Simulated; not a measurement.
**GdSi2 (MoSi2 type): the equilibrium volume**

Aim: the volume at which the pressure of GdSi2 (MoSi2 type) vanishes. The start comes from a prototype table, not from a measured structure.

Method: DFT PBE+U (U_eff = 6 eV on Gd 4f), scalar-relativistic, plane waves, PAW.

2 further runs of the same task are left out: 2 that didn't finish. Runs told in other sessions of the task aren't counted.

### 1 The starting structure

It takes space group I4/mmm (No. 139, tetragonal). The conventional cell has a = 3.656 Å, b = 3.656 Å, c = 8.947 Å, α = 90.00°, β = 90.00°, γ = 90.00°. Gd (site symmetry 4/mmm) has 10 Si at 2.98 to 3.00 Å in its first shell of neighbours. Si (site symmetry 4mm) has 5 Si at 2.95 to 3.00 Å and 5 Gd at 2.98 to 3.00 Å in its first shell of neighbours.

Coordinates:

```xyz
3
Lattice="-1.8278 1.8278 4.4735 1.8278 -1.8278 4.4735 1.8278 1.8278 -4.4735" Properties=species:S:1:pos:R:3 pbc="T T T"
Gd    0.0000    0.0000    0.0000
Si    0.0000    0.0000    3.0000
Si    0.0000    0.0000    5.9471
```

Starting moments: Gd 7.00 μB.

### 2 Seeding the open shells on a coarse mesh

input.yaml

```yaml
crystal:
  lattice:
    - [-1.8277714847, 1.8277714847, 4.4735482339]
    - [1.8277714847, -1.8277714847, 4.4735482339]
    - [1.8277714847, 1.8277714847, -4.4735482339]
  atoms:
    - { symbol: Gd, position: [0.0, 0.0, 0.0], spin: 7.0 }
    - { symbol: Si, position: [0.3353, 0.3353, 0.0] }
    - { symbol: Si, position: [0.6647, 0.6647, 0.0] }
basis:
  ecutwfc: 420
  ecutrho_ratio: 4
kpoints:
  mp_grid: { grid: [5, 5, 5] }
hamiltonian:
  xc: pbe
  hubbard: { sites: [{ species: Gd, l: f, u_eff: 6.0 }] }
scf:
  occupations: { method: gaussian, width: 0.05 }
output:
  forces: true
  stress: true
  eigenvalues: true
  populations: true
  hubbard: { sites: [{ species: Gd, l: f }] }
magnetization:
  spin_polarized: true
```

The run is started by

```console
> dft run input.yaml --threads 2 --pin off --max-ram 2662MiB --backend cpu --events-out ev --progress --plain --runs-dir out
```

Output:

```text
Warning: RAYON_NUM_THREADS=2 ignored (pool sized by the plan → 2); use --threads N
Gd: projections on atomic orbitals take those of the free atom [Kr 4d10] 4f7 5s2 5p6 5d1 6s2, of charge +0.00 (hamiltonian.pseudopotentials.projection_atoms); the dataset's partial waves leave at most 2.5e-4 of an orbital's norm unspanned inside its sphere
Si: projections on atomic orbitals take those of the free atom [Ne] 3s2 3p2, of charge +0.00 (hamiltonian.pseudopotentials.projection_atoms); the dataset's partial waves leave at most 6.1e-8 of an orbital's norm unspanned inside its sphere
Engine: dft, aarch64-unknown-linux-gnu
Pseudopotentials: kind: paw
Pseudopotential: Gd, paw, valence charge 18, recommended cutoff 420 eV (normal), Gd.paw
Pseudopotential: Si, paw, valence charge 4, recommended cutoff 420 eV (normal), Si.paw
Functional definition: PBE
  parameter kappa = 0.804
  parameter beta = 0.06672455060314922
  exchange = pbe_x(kappa = kappa, mu = beta*pi^2/3)
  correlation = pbe_c(beta = beta)
Crystal: 3 atoms, lattice volume = 59.780 Å³
Basis set: ecut = 420 eV, 1203 PW (Γ), exchange–correlation on 72×72×72 points (8 copies of the dense FFT grid, shifted against one another)
Bands: 21, of which v1, the nominal top of the filled ones, is band 13 counted from 1 (12 counted from 0)
Symmetry: 16 space group operations
Space group: I4/mmm (ITA 139), of the structure as read, at distance tolerance 3.9e-5 Å
Magnetic group: BNS 139.531 (UNI 1191), of the structure as read, at distance tolerance 3.9e-5 Å
k-points: 18 of 125
Non-local potential: Gd, projectors of the file, l = 0: 3, l = 1: 2, l = 2: 2, l = 3: 3
Non-local potential: Si, projectors of the file, l = 0: 2, l = 1: 2, l = 2: 2
PAW form: soft (Blöchl's): semilocal exchange-correlation on the pseudo side does not see the compensation charge
PAW one-centre angular grid: Gd, 590 points (default); XC on 64 Gauss nodes
PAW one-centre angular grid: Si, 110 points (default); XC on 64 Gauss nodes
Initial density: superposition of atomic densities (chi_scale 0.1, normalization cell, long waves kept (reshape's long-wave potential 0.00 eV rms))
Starting moments: Σ|m| = 7 μB on 1 of 3 sites
Initial wavefunctions: pseudopotential atomic-orbital guess
Functional: x = pbe(κ = 0.804, μ = 0.2195149727645171), c = pbe(β = 0.06672455060314922)
SCF iter   1: F=—  HF=-10602.576581 eV  |F-HF|=—  |Δ(HF+E_count)|=         —  Δρ=4.55e-2 (↑1.36e-2 ↓4.55e-2)  dr2=1.03e0  dr2_m=3.25e-1  M=7.794 μB ∫|m|=7.798 μB  β_m=0.30  ethr=3.10e-3  ⟨swp⟩=5.8  Hψ=3880  notcnv=0
Mixer restart at iter 1: flushing history
preconditioner: auto → Kerker (q_TF=auto, 2.375 Å⁻¹)  [metal: Δε(μ)=0.031 eV  Ē_g=11.824 eV  σ=0.050 eV  W_gap=0.33  n_scr=10 (ndim 8)  ℏωp=23.5 eV  f_vac=0.000  D(μ)=3.76/eV (n_scr^D=32)]
spin=Collinear: Kerker preconditioning applied to the charge; magnetization (m = ρ↑ − ρ↓) channel mixes plain (no charge-response kernel on spin).
SCF iter   2: F=—  HF=-10603.011546 eV  |F-HF|=—  |Δ(HF+E_count)|=   4.35e-1  Δρ=3.46e-2 (↑1.20e-2 ↓3.46e-2)  dr2=5.23e-1  dr2_m=2.24e-1  M=7.918 μB ∫|m|=7.923 μB  β_m=0.60  ethr=3.10e-3  ⟨swp⟩=2.5  Hψ=1546  notcnv=0  defer=39
SCF iter   3: F=—  HF=-10603.630668 eV  |F-HF|=—  |Δ(HF+E_count)|=   6.19e-1  Δρ=6.31e-3 (↑6.31e-3 ↓4.20e-3)  dr2=5.85e-2  dr2_m=2.37e-3  M=8.237 μB ∫|m|=8.246 μB  β_m=0.55  ethr=2.01e-3  ⟨swp⟩=3.4  Hψ=1512  notcnv=0  defer=39
SCF iter   4: F=—  HF=-10603.600222 eV  |F-HF|=—  |Δ(HF+E_count)|=         —  Δρ=1.76e-3 (↑1.76e-3 ↓1.52e-3)  dr2=3.10e-3  dr2_m=7.48e-4  M=8.266 μB ∫|m|=8.279 μB  β_m=0.55  ethr=2.25e-4  ⟨swp⟩=3.4  Hψ=1917  notcnv=0  defer=36
Mixer restart at iter 4: flushing history
SCF iter   5: F=—  HF=-10603.603355 eV  |F-HF|=—  |Δ(HF+E_count)|=   3.13e-3  Δρ=9.72e-4 (↑9.72e-4 ↓9.50e-4)  dr2=1.04e-3  dr2_m=2.12e-4  M=8.276 μB ∫|m|=8.289 μB  β_m=0.78  ethr=1.19e-5  ⟨swp⟩=2.2  Hψ=1368  notcnv=0  defer=33
SCF iter   6: F=—  HF=-10603.605258 eV  |F-HF|=—  |Δ(HF+E_count)|=   1.90e-3  Δρ=3.06e-4 (↑3.06e-4 ↓1.38e-4)  dr2=9.62e-5  dr2_m=5.73e-6  M=8.291 μB ∫|m|=8.306 μB  β_m=0.89  ethr=3.99e-6  ⟨swp⟩=2.2  Hψ=1426  notcnv=0  defer=32
SCF iter   7: F=—  HF=-10603.605245 eV  |F-HF|=—  |Δ(HF+E_count)|=   1.30e-5  Δρ=1.05e-4 (↑1.05e-4 ↓3.47e-5)  dr2=6.42e-6  dr2_m=1.71e-6  M=8.291 μB ∫|m|=8.306 μB  β_m=0.72  ethr=3.70e-7  ⟨swp⟩=2.0  Hψ=1305  notcnv=0  defer=33
SCF iter   8: F=—  HF=-10603.605235 eV  |F-HF|=—  |Δ(HF+E_count)|=   9.44e-6  Δρ=2.32e-5 (↑2.32e-5 ↓1.97e-5)  dr2=4.89e-7  dr2_m=1.15e-7  M=8.291 μB ∫|m|=8.306 μB  β_m=0.86  ethr=2.47e-8  ⟨swp⟩=2.0  Hψ=1236  notcnv=0  defer=32
SCF iter   9: F=—  HF=-10603.605237 eV  |F-HF|=—  |Δ(HF+E_count)|=   1.42e-6  Δρ=8.82e-6 (↑8.82e-6 ↓7.25e-6)  dr2=6.75e-8  dr2_m=1.72e-8  M=8.291 μB ∫|m|=8.307 μB  β_m=0.93  ethr=1.88e-9  ⟨swp⟩=2.0  Hψ=1225  notcnv=0  defer=32
SCF iter  10: F=-10603.605237 eV  HF=-10603.605237 eV  |F-HF|=1.22e-9  |Δ(HF+E_count)|=   6.91e-8  Δρ=2.08e-6 (↑2.08e-6 ↓1.65e-6)  dr2=3.45e-9  dr2_m=9.15e-10  M=8.291 μB ∫|m|=8.307 μB  ethr=2.60e-10  ⟨swp⟩=6.6  Hψ=3244  notcnv=0
SCF 1 converged in 10 iterations: F = -10603.605237 eV  dr2 = 3.45e-9
SCF converged after 10 iterations
Magnetization: 8.2915 μB (17.1457 up, 8.8543 down)
Absolute magnetization: 8.3072 μB (∫|ρ↑−ρ↓|, with the PAW one-centre terms)
Spin contamination: 0.0245 ħ² per cell (⟨S²⟩ above its minimum at these occupations)
Per-site moments (μB) at R_I (Å): [(7.333583474387558, 1.2273490384457886), (0.16644074427740038, 1.2157091003034945), (0.1664407442773998, 1.2157091003034945)]
Free energy (F): -10603.605237 eV
Harris-Foulkes:  -10603.605237 eV  (|F-HF|=1.22e-9)
Internal energy: -10603.602187 eV  (E = F + TS)
E sigma→0 (E₀):  -10603.603712 eV
Entropy (-TS):   -0.003049 eV (-1.016 meV/atom)
Fermi energy:    11.332207 eV
--- Per-component energies (eV) ---
  E_band       = -8.032588
  E_kinetic    = 488.616285
  E_local      = -2390.067181  (includes V_loc(G=0)·N_el)
  E_nonlocal   = 334.148791
  E_hartree    = 1017.355859
  E_xc         = -346.832236
  E_vxc        = -350.539163  (∫ρ·V_xc dr)
  E_hubbard    = 0.087865  (on-site DFT+U / exact-exchange correction)
  E_vhub       = -20.858195  (the Hubbard potential's part of the band-sum identity)
  E_paw        = -7470.879529  (= ΣΔE_a)
  E_vpaw       = -104.044291  (= ΣTr[D̂ρ^β])
  E_aug_tail   = 0.000015  (compensation charges beyond the density's cutoff)
  E_ewald      = -2236.032056
  E_smearing   = -0.003049  (= −TS)
  E_closure    = -0.000000  (closes the sum)
  Σ components = -10603.605237   (vs F -10603.605237, Δ=0.00e0)
--- Forces (eV/Å), atoms counted from 1 ---
  atom   1  Gd     0.00000000     0.00000000    -0.00000000
  atom   2  Si     0.00000000     0.00000000    -0.88832718
  atom   3  Si    -0.00000000    -0.00000000     0.88832718
  max |Σ_I F_I| component: 1.11e-16 eV/Å
--- Stress (GPa, compression-positive) ---
        3.620102      -0.000000      -0.000000
       -0.000000       3.620102      -0.000000
        0.000000       0.000000       2.756046
  P = ⅓ Tr σ = 3.3321 GPa (33.321 kbar)
--- Band table (eV; the first three rows and the last of 36) ---
  k-point 0 ↑: bands = ["-33.2264", "-10.7457", "-10.5510", "-10.5510", "0.7921", "3.9685", "4.0320", "4.0567", "4.0567", "4.1011", "4.1080", "4.1080", "7.1193", "7.6040", "10.3193", "10.3193", "10.7827", "13.6833", "14.3351", "14.3351", "14.8959"]
  k-point 1 ↑: bands = ["-33.2130", "-10.7167", "-10.6914", "-10.6665", "1.7318", "3.9892", "4.0483", "4.0587", "4.0714", "4.0793", "4.0833", "4.0910", "6.6580", "7.8150", "8.7088", "10.6205", "10.8699", "11.0604", "14.5880", "15.6169", "16.6974"]
  k-point 2 ↑: bands = ["-33.1914", "-10.8641", "-10.8485", "-10.6745", "3.4090", "3.9261", "4.0476", "4.0607", "4.0871", "4.0942", "4.0947", "4.1094", "6.3001", "7.2279", "7.3573", "9.6811", "10.5036", "11.3274", "14.2351", "15.2754", "16.4456"]
  k-point 17 ↓: bands = ["-29.9792", "-8.4222", "-8.2544", "-8.0539", "3.0789", "4.3129", "8.7394", "11.3908", "11.9587", "12.4734", "14.0057", "14.2887", "14.5973", "14.8273", "15.1697", "15.2781", "15.3936", "15.5578", "15.6400", "15.8125", "16.1965"]
Occupation matrices written to <dir>
--- Löwdin populations: 3 sites ---
  site symbol       q [e]    m [muB]
     0     Gd     17.9636     7.8044
     1     Si      3.9647     0.2277
     2     Si      3.9647     0.2277
  spilling = 0.004117 (of n_electrons = 26.000000)
--- Occupation matrices: 1 shell (run DFT+U table (all-electron-ortho-atomic); ε = 8.39e-5) ---
  Gd0 f_4F: site group D4h (4/mmm)
  Gd0 f_4F up     Tr n = 6.9910  λ = 0.997 0.998 0.999 0.999 0.999 0.999 0.999  [xyz 1.00 B1u(1.00) | z3 1.00 A2u(1.00) | 2× x(x2-3y2) 0.44 Eu(1.00) | 3× z(x2-y2) 0.33 Eu(0.67)]
  Gd0 f_4F dn     Tr n = 0.0203  λ = 0.002 0.002 0.002 0.003 0.003 0.004 0.005  [z(x2-y2) 1.00 B2u(1.00) | 2× x(x2-3y2) 0.29 Eu(1.00) | 2× xz2 0.29 Eu(1.00) | z3 1.00 A2u(1.00) | xyz 1.00 B1u(1.00)]
  Tr n, λ and their labels are of the run-group-symmetrised matrices; stabiliser: 16 of 32 elements of G0×{1,Θ} (closed), max defect 2.8e-15 at τ = 1.8e-5
```

Wall time 4.3 s (2 threads of Arm Neoverse V1, shared host); peak memory 0.42 GiB.

This gives: volume 19.927 Å³/atom, pressure 3.33 GPa, a metal on this mesh, spin moments in the atoms' spheres Gd 7.33; Si 0.17 μB.

### 3 The same volume on a finer mesh

Changes to input.yaml since step 2:

```diff
@@ -13,3 +13,3 @@
 kpoints:
-  mp_grid: { grid: [5, 5, 5] }
+  mp_grid: { grid: [12, 12, 12] }
 hamiltonian:
@@ -19,2 +19,3 @@
   occupations: { method: gaussian, width: 0.05 }
+  lower_state_search: "off"
 output:
@@ -27 +28,7 @@
   spin_polarized: true
+checkpoint:
+  read: start.run
+  write: ck
+  compress: false
+  write_wavefunctions: false
+  write_every: 100000
```

start.run holds the state that an earlier run reached from these same starting moments.

The run is started by

```console
> dft run input.yaml --threads 2 --pin off --max-ram 2662MiB --backend cpu --events-out ev --progress --plain --runs-dir out
```

Output:

```text
Warning: RAYON_NUM_THREADS=2 ignored (pool sized by the plan → 2); use --threads N
Gd: projections on atomic orbitals take those of the free atom [Kr 4d10] 4f7 5s2 5p6 5d1 6s2, of charge +0.00 (hamiltonian.pseudopotentials.projection_atoms); the dataset's partial waves leave at most 2.5e-4 of an orbital's norm unspanned inside its sphere
Si: projections on atomic orbitals take those of the free atom [Ne] 3s2 3p2, of charge +0.00 (hamiltonian.pseudopotentials.projection_atoms); the dataset's partial waves leave at most 6.1e-8 of an orbital's norm unspanned inside its sphere
[... 9 set-up lines as earlier in the session ...]
Crystal: 3 atoms, lattice volume = 59.780 Å³
Basis set: ecut = 420 eV, 1203 PW (Γ), exchange–correlation on 72×72×72 points (8 copies of the dense FFT grid, shifted against one another)
Bands: 21, of which v1, the nominal top of the filled ones, is band 13 counted from 1 (12 counted from 0)
[... 2 set-up lines as earlier in the session ...]
Magnetic group: BNS 139.531 (UNI 1191), of the structure as read, at distance tolerance 3.9e-5 Å
k-points: 163 of 1728
[... 5 set-up lines as earlier in the session ...]
Initial density: read from a saved state, or passed on in memory by an earlier SCF of this step, an earlier step, the calling program or the single point that the run made first
Stability of the state it starts from, as read at its close in the collinear treatment: not read negative (Ritz values of 1 − χ₀K, real part plus size of imaginary part, from 0.87 to 1.1, by its mixing steps under the symmetry group of the SCF that read it); its run was given moments
Starting moments: Σ|m| = 7 μB on 1 of 3 sites; this step starts from the density that it was given
[... 2 set-up lines as earlier in the session ...]
iter 1 solved again at ethr=2.11e-6 eV; its pass at ethr=3.10e-3 eV (dr2=5.50e-4 eV) is discarded
SCF iter   1: F=—  HF=-10603.619920 eV  |F-HF|=—  |Δ(HF+E_count)|=         —  Δρ=9.20e-4 (↑6.08e-4 ↓9.20e-4)  dr2=5.70e-4  dr2_m=2.11e-4  M=8.275 μB ∫|m|=8.289 μB  β_m=0.30  ethr=2.11e-6  ⟨swp⟩=2.4  Hψ=50810  notcnv=0
preconditioner: auto → Kerker (q_TF=auto, 2.375 Å⁻¹)  [metal: Δε(μ)=0.002 eV  Ē_g=12.439 eV  σ=0.050 eV  W_gap=0.03  n_scr=10 (ndim 8)  ℏωp=23.5 eV  f_vac=0.000  D(μ)=3.10/eV (n_scr^D=32)]
spin=Collinear: Kerker preconditioning applied to the charge; magnetization (m = ρ↑ − ρ↓) channel mixes plain (no charge-response kernel on spin).
SCF iter   2: F=—  HF=-10603.620230 eV  |F-HF|=—  |Δ(HF+E_count)|=   3.10e-4  Δρ=7.24e-4 (↑4.61e-4 ↓7.24e-4)  dr2=3.28e-4  dr2_m=1.30e-4  M=8.273 μB ∫|m|=8.287 μB  β_m=0.65  ethr=2.11e-6  ⟨swp⟩=1.4  Hψ=7227  notcnv=0
SCF iter   3: F=—  HF=-10603.620801 eV  |F-HF|=—  |Δ(HF+E_count)|=   5.71e-4  Δρ=7.67e-5 (↑7.67e-5 ↓6.69e-5)  dr2=3.52e-6  dr2_m=2.31e-6  M=8.266 μB ∫|m|=8.279 μB  β_m=0.82  ethr=1.26e-6  ⟨swp⟩=2.0  Hψ=10950  notcnv=0
SCF iter   4: F=—  HF=-10603.620812 eV  |F-HF|=—  |Δ(HF+E_count)|=   1.06e-5  Δρ=2.73e-5 (↑2.59e-5 ↓2.73e-5)  dr2=3.92e-7  dr2_m=3.35e-7  M=8.265 μB ∫|m|=8.278 μB  β_m=0.91  ethr=1.35e-8  ⟨swp⟩=2.4  Hψ=11405  notcnv=0
SCF iter   5: F=—  HF=-10603.620814 eV  |F-HF|=—  |Δ(HF+E_count)|=   1.92e-6  Δρ=8.96e-6 (↑8.96e-6 ↓4.62e-6)  dr2=3.93e-8  dr2_m=1.44e-8  M=8.264 μB ∫|m|=8.277 μB  β_m=0.77  ethr=3.85e-10  ⟨swp⟩=7.6  Hψ=36373  notcnv=0
SCF iter   6: F=-10603.620814 eV  HF=-10603.620814 eV  |F-HF|=9.24e-9  |Δ(HF+E_count)|=   1.74e-8  Δρ=3.78e-6 (↑3.78e-6 ↓3.39e-6)  dr2=6.92e-9  dr2_m=5.55e-9  M=8.264 μB ∫|m|=8.277 μB  ethr=1.51e-10  ⟨swp⟩=4.9  Hψ=25023  notcnv=0
SCF 1 converged in 6 iterations: F = -10603.620814 eV  dr2 = 6.92e-9
SCF converged after 6 iterations
Magnetization: 8.2637 μB (17.1319 up, 8.8681 down)
Absolute magnetization: 8.2770 μB (∫|ρ↑−ρ↓|, with the PAW one-centre terms)
Spin contamination: 0.0233 ħ² per cell (⟨S²⟩ above its minimum at these occupations)
Per-site moments (μB) at R_I (Å): [(7.324406113533592, 1.2273490384457886), (0.16810494929177178, 1.2157091003034945), (0.16810494929177147, 1.2157091003034945)]
Free energy (F): -10603.620814 eV
Harris-Foulkes:  -10603.620814 eV  (|F-HF|=9.24e-9)
Internal energy: -10603.616878 eV  (E = F + TS)
E sigma→0 (E₀):  -10603.618846 eV
Entropy (-TS):   -0.003936 eV (-1.312 meV/atom)
Fermi energy:    11.277105 eV
--- Per-component energies (eV) ---
  E_band       = -8.087675
  E_kinetic    = 488.534623
  E_local      = -2389.984477  (includes V_loc(G=0)·N_el)
  E_nonlocal   = 334.157588
  E_hartree    = 1017.299934
  E_xc         = -346.815330
  E_vxc        = -350.514070  (∫ρ·V_xc dr)
  E_hubbard    = 0.086220  (on-site DFT+U / exact-exchange correction)
  E_vhub       = -20.860487  (the Hubbard potential's part of the band-sum identity)
  E_paw        = -7470.863394  (= ΣΔE_a)
  E_vpaw       = -104.024006  (= ΣTr[D̂ρ^β])
  E_aug_tail   = 0.000015  (compensation charges beyond the density's cutoff)
  E_ewald      = -2236.032056
  E_smearing   = -0.003936  (= −TS)
  E_closure    = -0.000000  (closes the sum)
  Σ components = -10603.620814   (vs F -10603.620814, Δ=0.00e0)
--- Forces (eV/Å), atoms counted from 1 ---
  atom   1  Gd     0.00000000     0.00000000     0.00000000
  atom   2  Si     0.00000000    -0.00000000    -0.86940003
  atom   3  Si    -0.00000000    -0.00000000     0.86940003
  max |Σ_I F_I| component: 3.33e-16 eV/Å
--- Stress (GPa, compression-positive) ---
        3.560416       0.000000       0.000000
        0.000000       3.560416       0.000000
       -0.000000       0.000000       2.927739
  P = ⅓ Tr σ = 3.3495 GPa (33.495 kbar)
--- Band table (eV; the first three rows and the last of 326) ---
  k-point 0 ↑: bands = ["-33.2275", "-10.7472", "-10.5511", "-10.5511", "0.7941", "3.9688", "4.0306", "4.0552", "4.0552", "4.0974", "4.1085", "4.1085", "7.1319", "7.5940", "10.3158", "10.3158", "10.8063", "13.7126", "14.3266", "14.3266", "14.8898"]
  k-point 1 ↑: bands = ["-33.2249", "-10.7414", "-10.5805", "-10.5736", "0.9702", "3.9745", "4.0357", "4.0524", "4.0583", "4.0932", "4.1023", "4.1051", "7.3010", "7.3081", "9.8980", "10.6589", "10.8057", "12.7656", "13.7320", "14.5891", "15.8756"]
  k-point 2 ↑: bands = ["-33.2178", "-10.7259", "-10.6552", "-10.6346", "1.4655", "3.9863", "4.0476", "4.0497", "4.0662", "4.0814", "4.0890", "4.0961", "6.8184", "7.6966", "9.0533", "10.8442", "11.0517", "11.0980", "14.1853", "15.2758", "16.5289"]
  k-point 162 ↓: bands = ["-29.9940", "-8.4594", "-8.0837", "-8.0837", "2.8167", "3.8316", "11.4369", "11.4772", "11.4772", "11.8217", "13.9171", "14.0144", "14.0144", "14.8721", "15.2259", "15.2612", "15.2612", "15.3268", "15.6319", "15.6319", "16.1769"]
Occupation matrices written to <dir>
--- Löwdin populations: 3 sites ---
  site symbol       q [e]    m [muB]
     0     Gd     17.9603     7.7785
     1     Si      3.9654     0.2277
     2     Si      3.9654     0.2277
  spilling = 0.004192 (of n_electrons = 26.000000)
--- Occupation matrices: 1 shell (run DFT+U table (all-electron-ortho-atomic); ε = 1.31e-4) ---
  Gd0 f_4F: site group D4h (4/mmm)
  Gd0 f_4F up     Tr n = 6.9911  λ = 0.997 0.998 0.999 0.999 0.999 0.999 0.999  [xyz 1.00 B1u(1.00) | z3 1.00 A2u(1.00) | 2× x(x2-3y2) 0.43 Eu(1.00) | 3× z(x2-y2) 0.33 Eu(0.67)]
  Gd0 f_4F dn     Tr n = 0.0199  λ = 0.002 0.002 0.002 0.003 0.003 0.004 0.004  [z(x2-y2) 1.00 B2u(1.00) | 2× x(x2-3y2) 0.27 Eu(1.00) | 2× xz2 0.27 Eu(1.00) | 2× z3 0.50 A2u(0.50)]
  Tr n, λ and their labels are of the run-group-symmetrised matrices; stabiliser: 16 of 32 elements of G0×{1,Θ} (closed), max defect 2.7e-15 at τ = 2.8e-5
```

It took 20 s on 2 threads of Arm Neoverse V1, shared host; peak memory 0.74 GiB.

In short: volume 19.927 Å³/atom, pressure 3.35 GPa, metallic, spin moments in the atoms' spheres Gd 7.32; Si 0.17 μB.

(Continued in part 2 of 4.)
